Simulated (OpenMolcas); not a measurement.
# InH2F (SMILES [F][InH2]): HF/ANO-RCC-VDZ (DKH2, RICD fitting, PCM dimethylsulfoxide)

Aim: the adiabatic electron affinity of InH2F at HF/ANO-RCC-VDZ (DKH2, RICD fitting, PCM dimethylsulfoxide), from 2 runs. 

Program for the calculation: OpenMolcas 26.06.

4 further runs of the same task are left out: 1 that didn't finish, 3 set aside as unsound or not needed.

## 1. Starting point

The species is InH2F (4 atoms), meant as a singlet with charge 0. As SMILES, `[F][InH2]`. All atoms were displaced at random from a relaxed shape. The run starts from this shape.

Bond lengths: F1–In2 1.926 Å, In2–H3 1.919 Å, In2–H4 1.604 Å. Angles: F1–In2–H3 107.3°, F1–In2–H4 111.9°, H3–In2–H4 140.7°.

## 2. A structure relaxation at HF/ANO-RCC-VDZ (DKH2, RICD fitting, PCM dimethylsulfoxide)

The input, mol.xyz:

```xyz
4

F     -1.573950    -0.670661     0.154676
In     0.180759     0.080312    -0.104390
H      1.426667    -1.049924     0.819741
H      0.127214     1.454453    -0.929515
```

The input, mol.inp:

```
&GATEWAY
COORD=mol.xyz
BASIS=ANO-RCC-VDZ
GROUP=NoSym
RICD
ACD
RF-INPUT
PCM-Model
Solvent=dimethylsulfoxide
End of RF-Input
>>> EXPORT MOLCAS_MAXITER=50
>>> Do While
&SEWARD
&SCF
PRORBITALS=1 1
&SLAPAF
>>> EndDo
```

The run is started by

```sh
$ export MOLCAS_MEM=1860
$ pymolcas mol.inp > mol.log
```

Output:

```text
--- Start Module: gateway ---

                                              &GATEWAY

                       available to each process: 1.9 GB of memory, 1 thread

++    Symmetry information:
      ---------------------

                    Character Table for C1

                             E
                    a        1  x, y, xy, Rz, z, xz, Ry, yz, Rx, I
--

++    Basis set information:
      ----------------------

      Basis set label: F.ANO-RCC...3S2P.

      Electronic valence basis set:
      ------------------
      Associated Effective Charge   9.000000 au
      Associated Actual Charge      9.000000 au
      Nuclear Model: Point charge

      Shell  nPrim  nBasis  Cartesian Spherical Contaminant
         s      14       3        X
         p       9       2        X

      Basis set label: IN.ANO-RCC...6S5P2D.

      Electronic valence basis set:
      ------------------
      Associated Effective Charge  49.000000 au
      Associated Actual Charge     49.000000 au
      Nuclear Model: Point charge

      Shell  nPrim  nBasis  Cartesian Spherical Contaminant
         s      22       6        X
         p      19       5        X
         d      13       2                 X

      Basis set label: H.ANO-RCC...2S.

      Electronic valence basis set:
      ------------------
      Associated Effective Charge   1.000000 au
      Associated Actual Charge      1.000000 au
      Nuclear Model: Point charge

      Shell  nPrim  nBasis  Cartesian Spherical Contaminant
         s       8       2        X
--

++    Molecular structure info:
      -------------------------

                    ************************************************
                    **** Cartesian Coordinates / bohr, angstrom ****
                    ************************************************

     Center  Label                x              y              z                     x              y              z
        1      F1              -2.974334      -1.267366       0.292295             -1.573950      -0.670661       0.154676
        2      IN2              0.341585       0.151768      -0.197269              0.180759       0.080312      -0.104390
        3      H3               2.696010      -1.984069       1.549086              1.426667      -1.049924       0.819741
        4      H4               0.240400       2.748518      -1.756529              0.127214       1.454453      -0.929515

                    ***************************************
                    *    InterNuclear Distances / bohr    *
                    ***************************************

               1 F1            2 IN2           3 H3            4 H4
    1 F1       0.000000
    2 IN2      3.639908        0.000000
    3 H3       5.852007        3.626964        0.000000
    4 H4       5.537103        3.030617        6.273315        0.000000

                    *******************************************
                    *    InterNuclear Distances / angstrom    *
                    *******************************************

               1 F1            2 IN2           3 H3            4 H4
    1 F1       0.000000
    2 IN2      1.926157        0.000000
    3 H3       3.096749        1.919307        0.000000
    4 H4       2.930109        1.603734        3.319696        0.000000
--

            Nuclear Potential Energy            154.15787380 au

--- Stop Module: gateway /rc=_RC_ALL_IS_WELL_ ---
--- Module gateway spent 1 second ---

>>> EXPORT MOLCAS_MAXITER = 50

--- Start Module: seward ---

                                              &SEWARD

                       available to each process: 1.9 GB of memory, 1 thread

               SEWARD will generate:
                  Multipole Moment integrals up to order  2
                  Kinetic Energy integrals
                  Nuclear Attraction integrals (point charge)
                  One-Electron Hamiltonian integrals
                  Velocity integrals
                  Relativistic Douglas-Kroll-Hess integrals:
                    - Parametrization         : EXP
                    - DKH order of Hamiltonian: 2
                    - DKH order of Properties : 0
                         - multipole moment operators
                         - electric potential operators
                         - contact operators
                  Reaction Field integrals (PCM)
                  Orbital angular momentum around ( -0.1052  -0.0432  -0.1275 )
                  Velocity quadrupole around ( -0.1052  -0.0432  -0.1275 )
                  Atomic mean-field integrals
                  RI decomposed two-electron repulsion integrals stored Cholesky style
                   - aCD auxiliary basis
                   - CD Threshold:   1.00E-04

                   Integrals are discarded if absolute value <: 1.00E-14
                   Integral cutoff threshold is set to       <: 1.00E-16

            Nuclear Potential Energy            154.15787380 au

      Basis set specifications :
      Symmetry species         a
      Basis functions           44

--- Stop Module: seward /rc=_RC_ALL_IS_WELL_ ---
--- Module seward spent 3 seconds ---

--- Start Module: scf ---

                                                &SCF

                       available to each process: 1.9 GB of memory, 1 thread

++    Input section:
      --------------

      Header of the integral files:

[... 60 lines left out ...]
++ Convergence information
[... 22 lines left out ...]
 *                                             SCF/KS-DFT Program, Final results                                             *
[... 199 lines left out ...]
 Convergence test a la Schlegel.
[... 2 lines left out ...]
 Convergence criterion on energy change <=: 0.0E+00
[... 39 lines left out ...]
       +  Value      Threshold Converged? +  Value      Threshold Converged? +
[... 86 lines left out ...]
       +  Value      Threshold Converged? +  Value      Threshold Converged? +
[... 68 lines left out ...]
       +  Value      Threshold Converged? +  Value      Threshold Converged? +
[... 69 lines left out ...]
       +  Value      Threshold Converged? +  Value      Threshold Converged? +
[... 70 lines left out ...]
       +  Value      Threshold Converged? +  Value      Threshold Converged? +
[... 71 lines left out ...]
       +  Value      Threshold Converged? +  Value      Threshold Converged? +
[... 72 lines left out ...]
       +  Value      Threshold Converged? +  Value      Threshold Converged? +
[... 70 lines left out ...]
       +  Value      Threshold Converged? +  Value      Threshold Converged? +
[... 70 lines left out ...]
       +  Value      Threshold Converged? +  Value      Threshold Converged? +
[... 70 lines left out ...]
       +  Value      Threshold Converged? +  Value      Threshold Converged? +
[... 70 lines left out ...]
       +  Value      Threshold Converged? +  Value      Threshold Converged? +
[... 70 lines left out ...]
       +  Value      Threshold Converged? +  Value      Threshold Converged? +
[... 70 lines left out ...]
       +  Value      Threshold Converged? +  Value      Threshold Converged? +
[... 70 lines left out ...]
       +  Value      Threshold Converged? +  Value      Threshold Converged? +
[... 70 lines left out ...]
       +  Value      Threshold Converged? +  Value      Threshold Converged? +
[... 70 lines left out ...]
       +  Value      Threshold Converged? +  Value      Threshold Converged? +
[... 70 lines left out ...]
       +  Value      Threshold Converged? +  Value      Threshold Converged? +
[... 70 lines left out ...]
       +  Value      Threshold Converged? +  Value      Threshold Converged? +
[... 70 lines left out ...]
       +  Value      Threshold Converged? +  Value      Threshold Converged? +
[... 70 lines left out ...]
       +  Value      Threshold Converged? +  Value      Threshold Converged? +
[... 70 lines left out ...]
       +  Value      Threshold Converged? +  Value      Threshold Converged? +
[... 70 lines left out ...]
       +  Value      Threshold Converged? +  Value      Threshold Converged? +
[... 70 lines left out ...]
       +  Value      Threshold Converged? +  Value      Threshold Converged? +
[... 70 lines left out ...]
       +  Value      Threshold Converged? +  Value      Threshold Converged? +
[... 70 lines left out ...]
       +  Value      Threshold Converged? +  Value      Threshold Converged? +
[... 70 lines left out ...]
       +  Value      Threshold Converged? +  Value      Threshold Converged? +
[... 70 lines left out ...]
       +  Value      Threshold Converged? +  Value      Threshold Converged? +
[... 70 lines left out ...]
       +  Value      Threshold Converged? +  Value      Threshold Converged? +
[... 70 lines left out ...]
       +  Value      Threshold Converged? +  Value      Threshold Converged? +
[... 70 lines left out ...]
       +  Value      Threshold Converged? +  Value      Threshold Converged? +
[... 70 lines left out ...]
       +  Value      Threshold Converged? +  Value      Threshold Converged? +
[... 70 lines left out ...]
       +  Value      Threshold Converged? +  Value      Threshold Converged? +
[... 70 lines left out ...]
       +  Value      Threshold Converged? +  Value      Threshold Converged? +
[... 70 lines left out ...]
       +  Value      Threshold Converged? +  Value      Threshold Converged? +
[... 70 lines left out ...]
       +  Value      Threshold Converged? +  Value      Threshold Converged? +
[... 70 lines left out ...]
       +  Value      Threshold Converged? +  Value      Threshold Converged? +
[... 70 lines left out ...]
       +  Value      Threshold Converged? +  Value      Threshold Converged? +
[... 17 lines left out ...]
  NOTE: on convergence the final predicted structure will be printed here.
[... 94 lines left out ...]
      Nuclear repulsion energy =  147.36354874
[... 47 lines left out ...]
      Detected old SCF orbitals

++ Convergence information
                                   SCF        iterations: Energy and convergence statistics

Iter     Tot. SCF        One-elec.       Two-elec.     Energy      Max Dij or  Max Fij      DNorm      TNorm      AccCon     Time
         Energy          Energy          Energy        Change      Delta Norm                                                in Sec.

 The total and one-electron energies are shifted by a value of      5000. a.u.

   1  -977.798119840 -2850.065946607  2062.906082699   0.00E+00    1.70E-05    6.94E-06     1.09E+01   4.78E+02   None         0.
   2  -977.798119841 -2850.065911116  2062.906047207  -8.62E-10    4.51E-06    1.60E-06     1.09E+01   4.78E+02   EDIIS        0.

       Convergence after   2 Iterations
--

 *****************************************************************************************************************************
 *                                             SCF/KS-DFT Program, Final results                                             *
 *                                                       Final Results                                                       *
 *****************************************************************************************************************************

::    Total SCF energy                              -5977.7981198413
      One-electron energy                           -7850.0659111159
      Two-electron energy                            2062.9060472068
      Nuclear repulsion energy                       -190.6382559322
      Kinetic energy (interpolated)                  6844.5756915797
      Virial theorem                                    0.8733628481
      Total spin, S(S+1)                                0.0000000000
      Total spin, S                                     0.0000000000
      Max non-diagonal density matrix element           0.0000045147
      Max non-diagonal Fock matrix element              0.0000016039

      All orbitals with orbital energies smaller than  E(LUMO)+0.5 are printed

++    Molecular orbitals:
      -------------------

      Title: SCF orbitals

      Molecular orbitals for symmetry species 1: a

          Some orbital energies have been scaled by powers of 10, the power is written right after the orbital index

          Orbital            1 (1)     2         3         4         5         6         7         8         9        10
          Energy         -103.1441 -157.8391 -141.5434 -141.5424 -141.5413  -31.4305  -26.2229  -25.9440  -25.9405  -25.9375
          Occ. No.          2.0000    2.0000    2.0000    2.0000    2.0000    2.0000    2.0000    2.0000    2.0000    2.0000

          Orbital           11        12        13        14        15        16        17        18        19        20
          Energy          -17.3924  -17.3920  -17.3889  -17.3861  -17.3855   -5.3593   -3.6404   -3.6360   -3.6357   -1.4772
          Occ. No.          2.0000    2.0000    2.0000    2.0000    2.0000    2.0000    2.0000    2.0000    2.0000    2.0000

          Orbital           21        22        23        24        25        26        27        28        29        30
          Energy           -1.0787   -1.0730   -1.0708   -1.0706   -1.0686   -0.6128   -0.5684   -0.5618   -0.5017   -0.4440
          Occ. No.          2.0000    2.0000    2.0000    2.0000    2.0000    2.0000    2.0000    2.0000    2.0000    2.0000

          Orbital           31        32        33        34        35        36
          Energy            0.0349    0.1052    0.1094    0.2741    0.3125    0.3620
          Occ. No.          0.0000    0.0000    0.0000    0.0000    0.0000    0.0000

--

++    Molecular charges:
      ------------------

      Mulliken charges per centre and basis function type
      ---------------------------------------------------

                F1      IN2     H3      H4
      1s       2.0000  2.0000  1.1121  1.1121
      2s       1.9899  2.0000 -0.0050 -0.0050
      2px      1.8944  2.0000  0.0000  0.0000
[... 30 lines of this table left out ...]
      N-E     -0.8347  1.0489 -0.1071 -0.1071

      Total electronic charge=   60.000000

      Total            charge=   -0.000000
--

++    Static properties:
      ------------------

      LoProp Charges per center

                   F1       IN2      H3       H4
      Nuclear      9.0000  49.0000   1.0000   1.0000
      Electronic  -9.7334 -48.1083  -1.0792  -1.0792

      Total       -0.7334   0.8917  -0.0792  -0.0792
--

++    Natural Bond Order analysis
      ---------------------------
      Based on LoProp computed density
      -------------------------------------------------------------------------------------
      Atom A       Atom B       Bond Order
      -------------------------------------------------------------------------------------
      NBO located      0.931 non-bonded electrons on atom F1
      NBO located      1.000 non-bonded electrons on atom F1
      NBO located      1.005 non-bonded electrons on atom F1
      NBO located      1.010 non-bonded electrons on atom F1
      NBO located      0.995 non-bonded electrons on atom IN2
      NBO located      1.002 non-bonded electrons on atom IN2
      NBO located      0.996 non-bonded electrons on atom IN2
      NBO located      0.997 non-bonded electrons on atom IN2
      NBO located      0.997 non-bonded electrons on atom IN2
      NBO located      0.998 non-bonded electrons on atom IN2
      NBO located      0.998 non-bonded electrons on atom IN2
      NBO located      1.000 non-bonded electrons on atom IN2
      NBO located      1.000 non-bonded electrons on atom IN2
      NBO located      1.000 non-bonded electrons on atom IN2
      NBO located      1.000 non-bonded electrons on atom IN2
      NBO located      1.000 non-bonded electrons on atom IN2
      NBO located      1.000 non-bonded electrons on atom IN2
      NBO located      1.000 non-bonded electrons on atom IN2
      NBO located      1.000 non-bonded electrons on atom IN2
      NBO located      1.000 non-bonded electrons on atom IN2
      NBO located      1.000 non-bonded electrons on atom IN2
      NBO located      1.000 non-bonded electrons on atom IN2
      NBO located      1.000 non-bonded electrons on atom IN2
      NBO located      1.000 non-bonded electrons on atom IN2
      NBO located      1.000 non-bonded electrons on atom IN2
      NBO located      1.000 non-bonded electrons on atom IN2
      The remaining    4.783 electrons are to be considered as diffuse
--

++    Molecular properties:
      ---------------------

      Charge (e):
                      =   -0.0000
      Dipole Moment (debye):
      Origin of the operator (angstrom)=    0.0402   -0.0464   -0.0148
                   X=  5.5057E+00               Y=  2.2195E+00               Z= -6.3913E-01           Total=  5.9705E+00
      Quadrupole Moment (debye*angstrom):
      Origin of the operator (angstrom)=    0.0402   -0.0464   -0.0148
                  XX= -4.0749E+01              XY= -3.1608E+00              XZ=  6.1482E-02              YY= -3.3151E+01
                  YZ=  3.5929E+00              ZZ= -2.9038E+01
      In traceless form (debye*angstrom)
                  XX= -9.6544E+00              XY= -4.7412E+00              XZ=  9.2223E-02              YY=  1.7427E+00
                  YZ=  5.3894E+00              ZZ=  7.9117E+00
--

--- Stop Module: last_energy /rc=_RC_ALL_IS_WELL_ ---
--- Module last_energy spent 4 seconds ---

>>> END DO

.##################.
.# Happy landing! #.
.##################.

    Timing: Wall=414.43 User=365.33 System=46.47
```

It took 6.9 min on 1 thread of Arm Neoverse V1, shared host; peak memory 0.34 GiB.

Step by step:

| step | energy from the first frame kept (eV) | largest force (eV/Å) |
| --- | --- | --- |
| 0 | 0.0000 | 4.0273 |
| 2 | -0.4195 | 0.5191 |
| 4 | -0.4462 | 0.1415 |
| 6 | -0.4518 | 0.1704 |
| 8 | -0.4525 | 0.0299 |
| 10 | -0.4524 | 0.0748 |
| 12 | -0.4526 | 0.0335 |
| 14 | -0.4480 | 0.2653 |
| 16 | -0.4525 | 0.0284 |
| 18 | -0.4512 | 0.1261 |
| 20 | -0.4291 | 0.6449 |
| 22 | -0.4367 | 0.7446 |
| 24 | -0.1906 | 2.5152 |
| 26 | -0.4247 | 0.5071 |
| 28 | -0.3976 | 0.8991 |
| 30 | -0.3921 | 1.1947 |
| 32 | -0.4525 | 0.0296 |
| 34 | -0.4524 | 0.0238 |
| 36 | -0.4524 | 0.0207 |

After the run. Bond lengths: F1–In2 2.057 Å, In2–H3 1.695 Å, In2–H4 1.694 Å. Angles: F1–In2–H3 106.0°, F1–In2–H4 106.0°, H3–In2–H4 148.0°.

(Continued in part 2 of 2.)
